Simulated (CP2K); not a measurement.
# UB3LYP/6-31G(d) (spherical functions) run of CH4ClGe (SMILES [CH3][GeH][Cl])

What is the vertical ionisation energy of CH4ClGe at UB3LYP/6-31G* (spherical functions)? 

The calculation is run with CP2K 2026.2.

1 further run of the same task is left out (set aside as unsound or not needed). Runs told in other sessions of the task aren't counted.

## 1. The system as given

CH4ClGe: 7 atoms, total charge 0, spin state doublet. SMILES: `[CH3][GeH][Cl]`. Geometry: relaxed at PBE0-D4/def2-TZVP.

Bond lengths: C1–Ge2 1.957 Å, Ge2–Cl3 2.169 Å, C1–H4 1.092 Å, C1–H5 1.089 Å, C1–H6 1.091 Å, Ge2–H7 1.553 Å. Angles: C1–Ge2–Cl3 107.0°, C1–Ge2–H7 112.6°, Cl3–Ge2–H7 105.6°, Ge2–C1–H4 108.6°, Ge2–C1–H5 110.0°, Ge2–C1–H6 109.8°, H4–C1–H5 109.4°, H4–C1–H6 109.5°, H5–C1–H6 109.6°.

## 2. A single-point energy at UB3LYP/6-31G(d) (spherical functions)

Contents of mol.inp:

```
&GLOBAL
  PROJECT mol
  RUN_TYPE ENERGY
  PRINT_LEVEL MEDIUM
&END
&FORCE_EVAL
  METHOD Quickstep
  &DFT
    BASIS_SET_FILE_NAME ./6_31gs.basis
    POTENTIAL_FILE_NAME POTENTIAL
    MULTIPLICITY 2
    UKS T
    # Quickstep
    &QS
      METHOD GAPW
      EPS_DEFAULT 1.0E-10
    &END
    # real-space grids
    &MGRID
      CUTOFF 280
      REL_CUTOFF 50
      NGRIDS 4
    &END
    # isolated system
    &POISSON
      PERIODIC NONE
      POISSON_SOLVER MULTIPOLE
    &END
    &SCF
      SCF_GUESS ATOMIC
      EPS_SCF 1.0E-06
      MAX_SCF 60
      ADDED_MOS 3
      &DIAGONALIZATION
        ALGORITHM STANDARD
      &END
      &MIXING
        METHOD DIRECT_P_MIXING
        ALPHA 0.4
      &END
    &END
    # functional
    &XC
      &XC_FUNCTIONAL
        &HYB_GGA_XC_B3LYP
        &END
      &END
      &HF
        FRACTION 0.2
        &SCREENING
          EPS_SCHWARZ 1.0E-10
        &END
        &MEMORY
          MAX_MEMORY 1050
        &END
      &END
    &END
    &PRINT
      &MOMENTS
        PERIODIC F
        REFERENCE COM
        MAX_MOMENT 1
      &END
      &MO ON
        ENERGIES T
        OCCUPATION_NUMBERS T
        NDIGITS 6
        &EACH
          QS_SCF 0
        &END
        ADD_LAST NUMERIC
      &END
      &LOWDIN ON
      &END
      &HIRSHFELD OFF
      &END
    &END
  &END
  # atoms, cell and kinds
  &SUBSYS
    &CELL
      ABC 10.7 9.7 10.2
      PERIODIC NONE
    &END
    &COORD
      SCALED T
      C    0.41208411   0.54762887   0.44435784
      Ge   0.54652336   0.41114433   0.45208333
      Cl   0.57564486   0.36205155   0.65724020
      H    0.44009346   0.63794845   0.50114216
      H    0.32674766   0.50463918   0.48579902
      H    0.39556075   0.57762887   0.34275980
      H    0.67325234   0.46897938   0.40237745
    &END
    &KIND C
      BASIS_SET 6-31Gs
      POTENTIAL ALL
      LEBEDEV_GRID 194
      RADIAL_GRID 100
    &END
    &KIND Ge
      BASIS_SET 6-31Gs
      POTENTIAL ALL
      LEBEDEV_GRID 194
      RADIAL_GRID 100
    &END
    &KIND Cl
      BASIS_SET 6-31Gs
      POTENTIAL ALL
      LEBEDEV_GRID 194
      RADIAL_GRID 100
    &END
    &KIND H
      BASIS_SET 6-31Gs
      POTENTIAL ALL
      LEBEDEV_GRID 194
      RADIAL_GRID 100
    &END
  &END
&END
```

Launch:

```sh
$ OMP_NUM_THREADS=1 cp2k.psmp mol.inp > mol.out
```

Output:

```text
CP2K| version string:                                       CP2K version 2026.2
[...]
 GLOBAL| Method name                                                        CP2K
[...]
 GLOBAL| Run type                                                         ENERGY
[...]
 DFT| Spin unrestricted (spin-polarized) Kohn-Sham calculation               UKS
 DFT| Multiplicity                                                             2
[...]
 DFT| Charge                                                                   0
[...]
 FUNCTIONAL| HYB_GGA_XC_B3LYP:
[...]
 QS| Method:                                                                GAPW
[...]
 QS| Density cutoff [a.u.]:                                                140.0
[...]
 QS| Relative density cutoff [a.u.]:                                        25.0
[...]
                             - Atoms:                                          7
[...]
                             - Spherical basis functions:                     72
[...]
 Number of electrons:                                                         30
[...]
     1 P_Mix/Diag. 0.40E+00   11.8     0.32438670     -2577.7584048695 -2.58E+03
[...]
    14 DIIS/Diag.  0.81E-06    3.8     0.00000043     -2577.4776283606 -5.00E-12
  *** SCF run converged in    14 steps ***
[...]
  Overlap energy of the core charge distribution:               0.00000704776214
  Self energy of the core charge distribution:               -768.53237769651810
  Core Hamiltonian energy:                                  -1974.53956025866910
  Hartree energy:                                             182.89307359717625
  Exchange-correlation energy:                                -16.91969824492175
  Hartree-Fock Exchange energy:                               -22.30873158948377
[...]
  Ideal and single determinant S**2 :                    0.750000       0.751221
[...]
                     Mulliken Population Analysis
 #  Atom  Element  Kind  Atomic population (alpha,beta) Net charge  Spin moment
       1     C        1         3.312949     3.235437    -0.548386     0.077513
       2     Ge       2        16.296330    15.543708     0.159961     0.752622
       3     Cl       3         8.644342     8.564176    -0.208518     0.080166
       4     H        4         0.413127     0.393407     0.193467     0.019720
       5     H        4         0.404522     0.408451     0.187027    -0.003928
       6     H        4         0.408510     0.412153     0.179337    -0.003642
       7     H        4         0.520219     0.442669     0.037112     0.077550
 # Total charge and spin       30.000000    29.000000    -0.000000     1.000000
[...]
  Dipole moment [Debye]
    X= -0.1037454E+01 Y=  0.1384817E+01 Z= -0.2056574E+01  Total=      2.6876618
 ENERGY| Total FORCE_EVAL ( QS ) energy [hartree]          -2577.477628360558356
[...]
```

It took 68 s on 1 thread of AMD EPYC 7B13 (Zen 3), shared host; peak memory 0.79 GiB.

## 3. The singlet cation

Contents of qs.inp:

```
&GLOBAL
  PROJECT qs
  RUN_TYPE ENERGY
  PRINT_LEVEL MEDIUM
&END GLOBAL
&FORCE_EVAL
  METHOD QS
  &DFT
    BASIS_SET_FILE_NAME ./6_31gs.basis
    POTENTIAL_FILE_NAME POTENTIAL
    CHARGE 1
    MULTIPLICITY 1
    &QS
      METHOD GAPW
      EPS_DEFAULT 1.0E-10
    &END QS
    &MGRID
      CUTOFF 280
      REL_CUTOFF 50
      NGRIDS 4
    &END MGRID
    &POISSON
      PERIODIC NONE
      POISSON_SOLVER MULTIPOLE
    &END POISSON
    &SCF
      SCF_GUESS ATOMIC
      EPS_SCF 1.0E-07
      MAX_SCF 150
      ADDED_MOS 10
      &DIAGONALIZATION
        ALGORITHM STANDARD
      &END DIAGONALIZATION
      &MIXING
        METHOD DIRECT_P_MIXING
        ALPHA 0.4
      &END MIXING
    &END SCF
    &XC
      &XC_FUNCTIONAL
        &HYB_GGA_XC_B3LYP
        &END HYB_GGA_XC_B3LYP
      &END XC_FUNCTIONAL
      &HF
        FRACTION 0.2
        &SCREENING
          EPS_SCHWARZ 1.0E-10
          SCREEN_ON_INITIAL_P F
        &END SCREENING
        &INTERACTION_POTENTIAL
          POTENTIAL_TYPE COULOMB
        &END INTERACTION_POTENTIAL
        &MEMORY
          MAX_MEMORY 1050
        &END MEMORY
      &END HF
    &END XC
    &PRINT
      &MOMENTS
        PERIODIC F
        REFERENCE COM
        MAX_MOMENT 1
      &END MOMENTS
      &MO ON
        ENERGIES T
        OCCUPATION_NUMBERS T
        NDIGITS 6
        &EACH
          QS_SCF 0
        &END EACH
        ADD_LAST NUMERIC
      &END MO
      &LOWDIN ON
      &END LOWDIN
      &HIRSHFELD OFF
      &END HIRSHFELD
    &END PRINT
  &END DFT
  &SUBSYS
    &CELL
      ABC [angstrom] 10.7 9.7 10.2
      PERIODIC NONE
    &END CELL
    &COORD
      UNIT bohr
      C     -1.3853582     0.8284559    -0.4949193
      Ge     1.3330128    -1.6733525    -0.3460089
      Cl     1.9218515    -2.5732401     3.6084320
      H     -0.8190073     2.4840450     0.5996101
      H     -3.1108671     0.0404401     0.3038680
      H     -1.7194618     1.3783662    -2.4532425
      H      3.8954814    -0.6132161    -1.3041000
    &END COORD
    &TOPOLOGY
      &CENTER_COORDINATES
      &END CENTER_COORDINATES
    &END TOPOLOGY
    &KIND C
      BASIS_SET 6-31Gs
      POTENTIAL ALL
      LEBEDEV_GRID 194
      RADIAL_GRID 100
    &END KIND
    &KIND Ge
      BASIS_SET 6-31Gs
      POTENTIAL ALL
      LEBEDEV_GRID 194
      RADIAL_GRID 100
    &END KIND
    &KIND Cl
      BASIS_SET 6-31Gs
      POTENTIAL ALL
      LEBEDEV_GRID 194
      RADIAL_GRID 100
    &END KIND
    &KIND H
      BASIS_SET 6-31Gs
      POTENTIAL ALL
      LEBEDEV_GRID 194
      RADIAL_GRID 100
    &END KIND
  &END SUBSYS
&END FORCE_EVAL
```

Launch:

```sh
$ OMP_NUM_THREADS=1 cp2k.psmp qs.inp > qs.out
```

Output:

```text
CP2K| version string:                                       CP2K version 2026.2
[...]
 GLOBAL| Method name                                                        CP2K
[...]
 GLOBAL| Run type                                                         ENERGY
[...]
 DFT| Spin restricted Kohn-Sham (RKS) calculation                            RKS
 DFT| Multiplicity                                                             1
[...]
 DFT| Charge                                                                   1
[...]
 FUNCTIONAL| HYB_GGA_XC_B3LYP:
[...]
 QS| Method:                                                                GAPW
[...]
 QS| Density cutoff [a.u.]:                                                140.0
[...]
 QS| Relative density cutoff [a.u.]:                                        25.0
[...]
                             - Atoms:                                          7
[...]
                             - Spherical basis functions:                     72
[...]
 Number of electrons:                                                         58
[...]
     1 P_Mix/Diag. 0.40E+00   10.3     0.51500600     -2551.7278405538 -2.55E+03
[...]
    16 DIIS/Diag.  0.97E-07    2.2     0.00000010     -2577.1696005225 -3.64E-12
  *** SCF run converged in    16 steps ***
[...]
  Overlap energy of the core charge distribution:               0.00000704776787
  Self energy of the core charge distribution:               -768.53237769651810
  Core Hamiltonian energy:                                  -1974.89439040422894
  Hartree energy:                                             183.25642065769904
  Exchange-correlation energy:                                -16.65893265054932
  Hartree-Fock Exchange energy:                               -22.24227281378392
[...]
                     Mulliken Population Analysis
 #  Atom  Element  Kind  Atomic population                           Net charge
       1     C        1          6.547435                             -0.547435
       2     Ge       2         31.491599                              0.508401
       3     Cl       3         16.932414                              0.067586
       4     H        4          0.721310                              0.278690
       5     H        4          0.737472                              0.262528
       6     H        4          0.740809                              0.259191
       7     H        4          0.828960                              0.171040
 # Total charge                             58.000000                  1.000000
[...]
  Dipole moment [Debye]
    X= -0.1280595E+01 Y=  0.1316541E+01 Z= -0.3207781E+01  Total=      3.6963579
 ENERGY| Total FORCE_EVAL ( QS ) energy [hartree]          -2577.169600522460769
[...]
```

Run time: 45 s. Hardware: 1 thread of AMD EPYC 7B13 (Zen 3), shared host; peak memory 0.65 GiB.

## 4. Outcome

Level: UB3LYP/6-31G* (spherical functions).

```
                                           quantity           value
                      doublet CH4ClGe: total energy  -2577.47763 Eh
                     doublet CH4ClGe: dipole moment          2.69 D
doublet CH4ClGe: HOMO energy (highest over α and β)        -5.91 eV
 doublet CH4ClGe: LUMO energy (lowest over α and β)        -3.27 eV
                              doublet CH4ClGe: ⟨S²⟩           0.751
                       singlet cation: total energy  -2577.16960 Eh
                        singlet cation: HOMO energy       -14.24 eV
                        singlet cation: LUMO energy       -10.79 eV
                      singlet cation: HOMO–LUMO gap         3.45 eV
 vertical ionisation energy (to the singlet cation)        8.382 eV
```

**Reading.** The vertical ionisation energy comes to 8.38 eV (193 kcal/mol).
